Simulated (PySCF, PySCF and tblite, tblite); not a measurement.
# C8H10O: a path driven as ring inversion, and NMR exchange

How fast is ring inversion in C8H10O (`C#C[C@@H]1CC=CO[C@@H]1C`), and when do the exchanging lines merge?

Computed with tblite 0.8.0 (tight binding) and PySCF 2.14.0 (DFT, with response routines of our own); each step states its level. Atoms count from 0 throughout.

## (1) The starting structure

19 atoms, charge 0, multiplicity 1; geometry from: force field or distance geometry start.

Bonds of the start (Å): C0–C1 1.21, C0–H9 1.05, C1–C2 1.47, C2–C3 1.54, C2–C7 1.55, C2–H10 1.10, C3–C4 1.50, C3–H11 1.08, C3–H12 1.10, C4–C5 1.33, C4–H13 1.09, C5–H14 1.08, C5–O6 1.37, C7–C8 1.53, C7–H15 1.10, C8–H16 1.10, C8–H17 1.10, C8–H18 1.09, O6–C7 1.45.

## (2) GFN2-xTB relaxation, start minimum

The job: settings as JSON, then the geometry in Å.

```
{"job": {"xc": "GFN2-xTB", "basis": "xTB", "kind": "relax"}, "charge": 0, "multiplicity": 1}
C      3.198700    -0.271700    -0.050600
C      2.006600    -0.359400     0.150800
C      0.573800    -0.491400     0.428700
C     -0.126900    -1.351300    -0.638900
C     -1.614900    -1.259900    -0.496300
C     -2.201500    -0.292200     0.211400
O     -1.546700     0.732000     0.851800
C     -0.137200     0.881300     0.551100
C     -0.005300     1.787600    -0.674600
H      4.232400    -0.186500    -0.230700
H      0.441900    -1.001100     1.390500
H      0.163000    -1.073400    -1.645700
H      0.175100    -2.402700    -0.488900
H     -2.219000    -2.012800    -0.995500
H     -3.269900    -0.212400     0.368900
H      0.288600     1.416300     1.411100
H     -0.551200     2.730900    -0.499800
H     -0.451000     1.336300    -1.572000
H      1.033800     2.039600    -0.880600
```

Command:

```bash
$ OMP_NUM_THREADS=1 python ens_run.py task.json out
```

This one command runs the whole study; its stages follow in the order run.

Log:

```text
step      E/eV     max force
  0    -713.21965    1.584
  1    -713.21192    3.614
  2    -713.26431    0.377
  3    -713.27311    0.385
  4    -713.28352    0.260
  5    -713.29111    0.174
  6    -713.29353    0.126
  7    -713.29598    0.100
  8    -713.29775    0.111
  9    -713.29932    0.091
 10    -713.30035    0.064
 11    -713.30126    0.074
 12    -713.30231    0.079
 13    -713.30365    0.091
 14    -713.30514    0.105
 15    -713.30659    0.117
 16    -713.30802    0.108
 17    -713.30942    0.078
 18    -713.31060    0.084
 19    -713.31145    0.064
 20    -713.31204    0.065
 21    -713.31248    0.052
 22    -713.31278    0.045
 23    -713.31297    0.036
 24    -713.31311    0.028
 25    -713.31324    0.026
 26    -713.31333    0.021
 27    -713.31341    0.021
 28    -713.31348    0.022
 29    -713.31357    0.029
 30    -713.31369    0.030
 31    -713.31382    0.026
 32    -713.31393    0.026
 33    -713.31407    0.029
 34    -713.31425    0.040
 35    -713.31447    0.040
 36    -713.31468    0.034
 37    -713.31488    0.033
 38    -713.31508    0.038
 39    -713.31533    0.044
 40    -713.31555    0.031
 41    -713.31569    0.029
 42    -713.31579    0.023
 43    -713.31590    0.032
 44    -713.31600    0.030
 45    -713.31607    0.019
 46    -713.31610    0.018
 47    -713.31613    0.016
 48    -713.31616    0.015
 49    -713.31619    0.013
 50    -713.31622    0.011
 51    -713.31624    0.011
 52    -713.31625    0.010
 53    -713.31627    0.011
 54    -713.31629    0.011
 55    -713.31631    0.009
 56    -713.31632    0.007
 57    -713.31633    0.007
 58    -713.31633    0.007
 59    -713.31634    0.006
 60    -713.31635    0.007
 61    -713.31636    0.006
 62    -713.31636    0.007
 63    -713.31637    0.008
 64    -713.31638    0.012
 65    -713.31639    0.038
 66    -713.31640    0.008
 67    -713.31641    0.013
 68    -713.31642    0.015
 69    -713.31644    0.010
 70    -713.31645    0.009
 71    -713.31646    0.008
 72    -713.31647    0.007
 73    -713.31647    0.005
 74    -713.31647    0.004
 75    -713.31648    0.004
 76    -713.31648    0.003
```

Relaxing gained 0.097 eV and moved the atoms by 0.10 Å on average (rms).

## (3) Relaxed scan, ring torsion 0 driven

The job: settings as JSON, then the geometry in Å.

```
{"job": {"xc": "GFN2-xTB", "basis": "xTB", "coordinate": [["t", [7, 2, 3, 4], 1.0]], "kind": "drive"}, "charge": 0, "multiplicity": 1}
C      3.142863    -0.214362    -0.017853
C      1.973096    -0.336914     0.203286
C      0.553396    -0.495205     0.442325
C     -0.116899    -1.322106    -0.663855
C     -1.604163    -1.220762    -0.509044
C     -2.166728    -0.278831     0.236884
O     -1.514544     0.707052     0.905743
C     -0.146702     0.874909     0.563892
C     -0.010673     1.716615    -0.704701
H      4.170487    -0.109255    -0.199928
H      0.414650    -1.015707     1.398879
H      0.201485    -0.964135    -1.648371
H      0.198422    -2.365470    -0.585150
H     -2.217484    -1.952880    -1.007016
H     -3.232888    -0.212409     0.399908
H      0.287129     1.425616     1.407956
H     -0.413927     2.710855    -0.528903
H     -0.564565     1.263077    -1.522746
H      1.037240     1.799161    -0.980561
```

Log:

```text
point  coordinate     E/eV
  0    -31.000     -713.26930
  1    -16.100     -713.16815
  2     -0.800     -713.05989
  3     14.700     -712.98508
  4     30.300     -712.96723
  5     45.300     -713.22816
```

The highest point is number 4, 7.0 kcal/mol above the first.

## (4) Nudged elastic band, leg 1

The job, as its differences from that of step 3:

```diff
@@ -1,2 +1,2 @@
-{"job": {"xc": "GFN2-xTB", "basis": "xTB", "coordinate": [["t", [7, 2, 3, 4], 1.0]], "kind": "drive"}, "charge": 0, "multiplicity": 1}
+{"job": {"xc": "GFN2-xTB", "basis": "xTB", "kind": "neb"}, "charge": 0, "multiplicity": 1}
 C      3.142863    -0.214362    -0.017853
```

Log:

```text
image   E - E0 / eV
  0       0.0000
  1       0.1159
  2       0.2852
  3       0.3578
  4       0.3299
  5       0.1831
  6       0.0409
```

The highest point is number 3, 8.3 kcal/mol above the first.

## (5) Saddle search, leg 1

The job: settings as JSON, then the geometry in Å.

```
{"job": {"xc": "GFN2-xTB", "basis": "xTB", "kind": "saddle"}, "charge": 0, "multiplicity": 1}
C      2.765661    -0.075756    -0.823716
C      1.788998    -0.238102    -0.150650
C      0.637656    -0.509391     0.690991
C     -0.185638    -1.680064     0.093760
C     -1.360932    -1.195211    -0.696290
C     -2.045689    -0.168683    -0.213927
O     -1.632174     0.491314     0.909090
C     -0.232665     0.759164     0.922049
C      0.051535     1.871987    -0.090496
H      3.616033     0.088787    -1.415195
H      1.031236    -0.838004     1.660399
H      0.461797    -2.322335    -0.504062
H     -0.572152    -2.275522     0.928018
H     -1.652295    -1.709307    -1.595026
H     -2.957166     0.226879    -0.640407
H     -0.047321     1.143258     1.931309
H     -0.635197     2.695815     0.093947
H     -0.103516     1.505094    -1.103002
H      1.071830     2.230078     0.003209
```

Log:

```text
step      E/eV     max force
  0    -712.95864   0.0490
  1    -712.96500   0.1115
  2    -712.96201   0.0252
  3    -712.96493   0.0455
  4    -712.96604   0.0410
  5    -712.96619   0.0299
  6    -712.96623   0.0000
lowest wavenumbers (cm-1): -60.7 114.8 158.5 192.1 253.0 330.3
```

Point group C1; 1 imaginary mode, 61i cm⁻¹, carried by C8, C0, C3, C5. Steps downhill from it reached both ends.

## (6) Shieldings, start: CAM-B3LYP/pcSseg-1 in benzene

The job: settings as JSON, then the geometry in Å.

```
{"job": {"kind": "nmr", "xc": "CAM-B3LYP", "basis": "pcSseg-1", "solvent": "benzene", "pop": false}, "charge": 0, "multiplicity": 1}
C      3.142863    -0.214362    -0.017853
C      1.973096    -0.336914     0.203286
C      0.553396    -0.495205     0.442325
C     -0.116899    -1.322106    -0.663855
C     -1.604163    -1.220762    -0.509044
C     -2.166728    -0.278831     0.236884
O     -1.514544     0.707052     0.905743
C     -0.146702     0.874909     0.563892
C     -0.010673     1.716615    -0.704701
H      4.170487    -0.109255    -0.199928
H      0.414650    -1.015707     1.398879
H      0.201485    -0.964135    -1.648371
H      0.198422    -2.365470    -0.585150
H     -2.217484    -1.952880    -1.007016
H     -3.232888    -0.212409     0.399908
H      0.287129     1.425616     1.407956
H     -0.413927     2.710855    -0.528903
H     -0.564565     1.263077    -1.522746
H      1.037240     1.799161    -0.980561
```

Log:

```text
coarse grid: 15976 points
cycle   1  E = -385.5957613087  dE =  1.679e+00  |g| = 6.044e-01  |ddm| = 4.114e+00
cycle   2  E = -385.6000328255  dE = -4.272e-03  |g| = 6.436e-01  |ddm| = 1.026e+00
cycle   3  E = -385.6697046209  dE = -6.967e-02  |g| = 1.027e-01  |ddm| = 4.904e-01
cycle   4  E = -385.6714025326  dE = -1.698e-03  |g| = 4.121e-02  |ddm| = 1.009e-01
cycle   5  E = -385.6717725227  dE = -3.700e-04  |g| = 1.239e-02  |ddm| = 4.144e-02
cycle   6  E = -385.6718056219  dE = -3.310e-05  |g| = 3.758e-03  |ddm| = 1.198e-02
cycle   7  E = -385.6718086523  dE = -3.030e-06  |g| = 1.067e-03  |ddm| = 3.271e-03
final grid: 154592 points
cycle   8  E = -385.7617651912  dE = -4.345e-05  |g| = 4.838e-03  |ddm| = 3.068e-02
cycle   9  E = -385.7617642510  dE =  9.402e-07  |g| = 5.534e-03  |ddm| = 8.303e-03
cycle  10  E = -385.7617702001  dE = -5.949e-06  |g| = 7.561e-04  |ddm| = 4.047e-03
cycle  11  E = -385.7617703062  dE = -1.061e-07  |g| = 2.003e-04  |ddm| = 7.589e-04
cycle  12  E = -385.7617703155  dE = -9.294e-09  |g| = 5.345e-05  |ddm| = 2.993e-04
cycle  13  E = -385.7617703161  dE = -6.337e-10  |g| = 2.177e-05  |ddm| = 6.651e-05
converged SCF energy = -385.7617703161

GIAO shielding tensors (ppm)
atom      isotropic    diamagn.    paramagn.     s11        s22        s33       span
  0 C      105.777     258.619    -152.841     31.595     38.105    247.632    216.037
  1 C       92.145     260.763    -168.618    -14.185     -8.101    298.721    312.906
  2 C      155.100     248.431     -93.331    143.739    155.441    166.119     22.380
  3 C      157.227     245.907     -88.680    141.245    159.685    170.752     29.507
  4 C       78.910     256.546    -177.635    -21.936     96.720    161.947    183.883
  5 C       32.013     247.045    -215.031    -79.204     64.629    110.615    189.819
  6 O      210.295     399.281    -188.985    125.748    194.965    310.173    184.426
  7 C      109.118     244.990    -135.872     80.043    101.583    145.727     65.684
  8 C      170.432     247.928     -77.496    151.088    173.837    186.372     35.283
  9 H       30.021      34.336      -4.315     24.684     24.887     40.490     15.805
 10 H       29.007      29.388      -0.381     24.655     27.500     34.867     10.212
 11 H       29.526      30.366      -0.840     26.728     27.967     33.884      7.156
 12 H       29.447      29.017       0.430     24.596     28.141     35.604     11.008
 13 H       26.904      29.809      -2.905     24.127     27.324     29.262      5.135
 14 H       25.314      28.345      -3.031     22.006     26.089     27.848      5.842
 15 H       27.291      30.789      -3.498     24.049     26.595     31.228      7.179
 16 H       30.509      29.022       1.487     26.252     27.598     37.678     11.427
 17 H       30.292      30.823      -0.532     25.697     30.352     34.826      9.129
 18 H       30.270      30.411      -0.141     24.473     30.558     35.780     11.307
```

Wall time 81 s (1 thread of Arm Neoverse N1, shared host); peak memory 1.2 GiB.

In short: HOMO -7.79 eV, LUMO 2.06 eV; dipole 0.97 D.

## (7) Shieldings, saddle of leg 1: CAM-B3LYP/pcSseg-1 in benzene

The job: settings as JSON, then the geometry in Å.

```
{"job": {"kind": "nmr", "xc": "CAM-B3LYP", "basis": "pcSseg-1", "solvent": "benzene", "pop": false}, "charge": 0, "multiplicity": 1}
C      2.691191    -0.085078    -0.901349
C      1.751680    -0.228767    -0.174086
C      0.620063    -0.493980     0.697124
C     -0.177343    -1.691933     0.121294
C     -1.357547    -1.247696    -0.683921
C     -2.042374    -0.191723    -0.271225
O     -1.659880     0.538483     0.814885
C     -0.258515     0.772606     0.917743
C      0.109284     1.916702    -0.031903
H      3.514715     0.065468    -1.533194
H      1.031443    -0.797737     1.667129
H      0.489540    -2.319423    -0.472010
H     -0.544684    -2.295358     0.958254
H     -1.656699    -1.817233    -1.545975
H     -2.954447     0.166925    -0.728375
H     -0.130865     1.120634     1.949453
H     -0.567655     2.750660     0.140854
H      0.012179     1.592716    -1.065877
H      1.129914     2.244733     0.141178
```

Log:

```text
coarse grid: 15976 points
cycle   1  E = -385.5758440351  dE =  1.652e+00  |g| = 6.217e-01  |ddm| = 4.064e+00
cycle   2  E = -385.5773489748  dE = -1.505e-03  |g| = 6.720e-01  |ddm| = 1.145e+00
cycle   3  E = -385.6542892951  dE = -7.694e-02  |g| = 9.990e-02  |ddm| = 5.880e-01
cycle   4  E = -385.6558748192  dE = -1.586e-03  |g| = 4.219e-02  |ddm| = 1.116e-01
cycle   5  E = -385.6562595986  dE = -3.848e-04  |g| = 1.323e-02  |ddm| = 4.278e-02
cycle   6  E = -385.6562966505  dE = -3.705e-05  |g| = 4.107e-03  |ddm| = 1.240e-02
cycle   7  E = -385.6563003483  dE = -3.698e-06  |g| = 1.046e-03  |ddm| = 3.497e-03
final grid: 154592 points
cycle   8  E = -385.7457261071  dE = -4.339e-05  |g| = 4.818e-03  |ddm| = 2.971e-02
cycle   9  E = -385.7457255284  dE =  5.787e-07  |g| = 5.360e-03  |ddm| = 7.891e-03
cycle  10  E = -385.7457310991  dE = -5.571e-06  |g| = 7.483e-04  |ddm| = 4.195e-03
cycle  11  E = -385.7457312013  dE = -1.022e-07  |g| = 1.890e-04  |ddm| = 7.829e-04
cycle  12  E = -385.7457312099  dE = -8.625e-09  |g| = 4.241e-05  |ddm| = 2.799e-04
cycle  13  E = -385.7457312103  dE = -4.105e-10  |g| = 1.758e-05  |ddm| = 5.656e-05
converged SCF energy = -385.7457312103

GIAO shielding tensors (ppm)
atom      isotropic    diamagn.    paramagn.     s11        s22        s33       span
  0 C      105.980     258.579    -152.599     33.614     42.756    241.570    207.956
  1 C       89.814     265.867    -176.052    -24.160     -4.198    297.801    321.961
  2 C      151.719     244.416     -92.697    128.171    160.548    166.438     38.266
  3 C      155.803     244.621     -88.818    138.816    150.415    178.178     39.362
  4 C       68.108     254.746    -186.637    -52.822     92.401    164.746    217.568
  5 C       27.193     248.776    -221.582    -88.643     62.605    107.618    196.261
  6 O      215.645     398.322    -182.676    118.801    181.076    347.059    228.258
  7 C      111.536     243.261    -131.725     84.158     95.964    154.488     70.330
  8 C      160.233     246.035     -85.802    135.672    167.142    177.885     42.213
  9 H       30.007      34.412      -4.405     24.891     24.996     40.135     15.244
 10 H       28.254      29.195      -0.941     24.869     26.032     33.861      8.992
 11 H       29.532      29.547      -0.014     25.060     29.005     34.532      9.472
 12 H       29.121      28.989       0.133     24.356     26.741     36.267     11.912
 13 H       26.202      30.188      -3.986     24.166     27.204     27.237      3.071
 14 H       25.034      29.407      -4.373     21.855     26.018     27.229      5.374
 15 H       27.215      30.004      -2.789     24.156     25.909     31.580      7.424
 16 H       30.560      28.863       1.697     26.241     28.276     37.163     10.922
 17 H       29.731      30.453      -0.722     27.075     29.300     32.817      5.742
 18 H       30.330      29.608       0.722     24.952     30.157     35.882     10.931
```

It took 82 s on 1 thread of Arm Neoverse N1, shared host; peak memory 1.2 GiB.

This run: HOMO -7.83 eV, LUMO 1.71 eV; dipole 0.90 D.

## (8) Shieldings, end: CAM-B3LYP/pcSseg-1 in benzene

The job: settings as JSON, then the geometry in Å.

```
{"job": {"kind": "nmr", "xc": "CAM-B3LYP", "basis": "pcSseg-1", "solvent": "benzene", "pop": false}, "charge": 0, "multiplicity": 1}
C      2.061803    -0.129443    -1.849019
C      1.433893    -0.236019    -0.836264
C      0.641086    -0.375199     0.371022
C     -0.151372    -1.690733     0.331593
C     -1.297384    -1.540680    -0.624225
C     -1.721393    -0.349093    -1.022981
O     -1.251463     0.848416    -0.595472
C     -0.354129     0.796559     0.503202
C      0.345711     2.146984     0.582107
H      2.624607    -0.036104    -2.729064
H      1.312105    -0.360044     1.237326
H      0.499148    -2.506376     0.006580
H     -0.514832    -1.938342     1.334946
H     -1.753427    -2.434439    -1.014867
H     -2.510065    -0.213843    -1.748834
H     -0.945256     0.630898     1.419869
H     -0.396567     2.939595     0.618936
H      0.966102     2.288827    -0.299193
H      0.968105     2.197737     1.471435
```

Log:

```text
coarse grid: 15976 points
cycle   1  E = -385.5936563644  dE =  1.684e+00  |g| = 6.128e-01  |ddm| = 4.063e+00
cycle   2  E = -385.5961019423  dE = -2.446e-03  |g| = 6.609e-01  |ddm| = 1.076e+00
cycle   3  E = -385.6707665460  dE = -7.466e-02  |g| = 1.006e-01  |ddm| = 5.166e-01
cycle   4  E = -385.6723591461  dE = -1.593e-03  |g| = 4.097e-02  |ddm| = 9.671e-02
cycle   5  E = -385.6727229051  dE = -3.638e-04  |g| = 1.178e-02  |ddm| = 4.163e-02
cycle   6  E = -385.6727524444  dE = -2.954e-05  |g| = 3.689e-03  |ddm| = 1.145e-02
cycle   7  E = -385.6727553797  dE = -2.935e-06  |g| = 1.079e-03  |ddm| = 3.109e-03
final grid: 154592 points
cycle   8  E = -385.7619041818  dE = -4.233e-05  |g| = 4.795e-03  |ddm| = 2.684e-02
cycle   9  E = -385.7619034190  dE =  7.628e-07  |g| = 5.422e-03  |ddm| = 7.243e-03
cycle  10  E = -385.7619090466  dE = -5.628e-06  |g| = 8.013e-04  |ddm| = 3.788e-03
cycle  11  E = -385.7619091717  dE = -1.251e-07  |g| = 1.798e-04  |ddm| = 7.616e-04
cycle  12  E = -385.7619091791  dE = -7.416e-09  |g| = 6.913e-05  |ddm| = 2.782e-04
cycle  13  E = -385.7619091801  dE = -1.000e-09  |g| = 2.266e-05  |ddm| = 6.504e-05
cycle  14  E = -385.7619091802  dE = -1.320e-10  |g| = 5.984e-06  |ddm| = 2.200e-05
converged SCF energy = -385.7619091802

GIAO shielding tensors (ppm)
atom      isotropic    diamagn.    paramagn.     s11        s22        s33       span
  0 C      106.751     258.292    -151.541     30.877     35.787    253.589    222.712
  1 C       93.868     267.210    -173.343    -13.504     -1.036    296.142    309.646
  2 C      153.195     245.380     -92.186    137.732    154.685    167.168     29.436
  3 C      153.054     245.561     -92.507    137.934    154.128    167.099     29.164
  4 C       80.176     257.574    -177.398    -21.741     98.655    163.615    185.356
  5 C       29.445     247.134    -217.689    -79.444     61.523    106.257    185.701
  6 O      210.907     399.060    -188.153    114.616    209.862    308.242    193.626
  7 C      109.642     244.911    -135.269     93.872     96.744    138.310     44.438
  8 C      162.387     245.131     -82.744    143.623    158.223    185.315     41.692
  9 H       30.144      34.547      -4.403     24.680     24.810     40.942     16.262
 10 H       29.249      30.067      -0.818     25.660     27.057     35.030      9.370
 11 H       29.555      29.374       0.181     25.147     27.996     35.522     10.375
 12 H       29.256      29.809      -0.553     25.390     26.446     35.931     10.541
 13 H       26.914      30.074      -3.160     24.589     27.380     28.774      4.186
 14 H       25.162      28.873      -3.711     21.749     26.352     27.386      5.637
 15 H       27.867      31.709      -3.842     25.155     26.085     32.362      7.207
 16 H       30.178      28.224       1.954     25.845     27.733     36.957     11.112
 17 H       29.801      29.696       0.105     25.316     30.420     33.668      8.353
 18 H       30.769      28.863       1.906     26.483     28.299     37.524     11.041
```

It took 85 s on 1 thread of Arm Neoverse N1, shared host; peak memory 1.2 GiB.

This run: HOMO -7.71 eV, LUMO 1.78 eV; dipole 1.51 D.

(Part 1 of 2 ends here.)
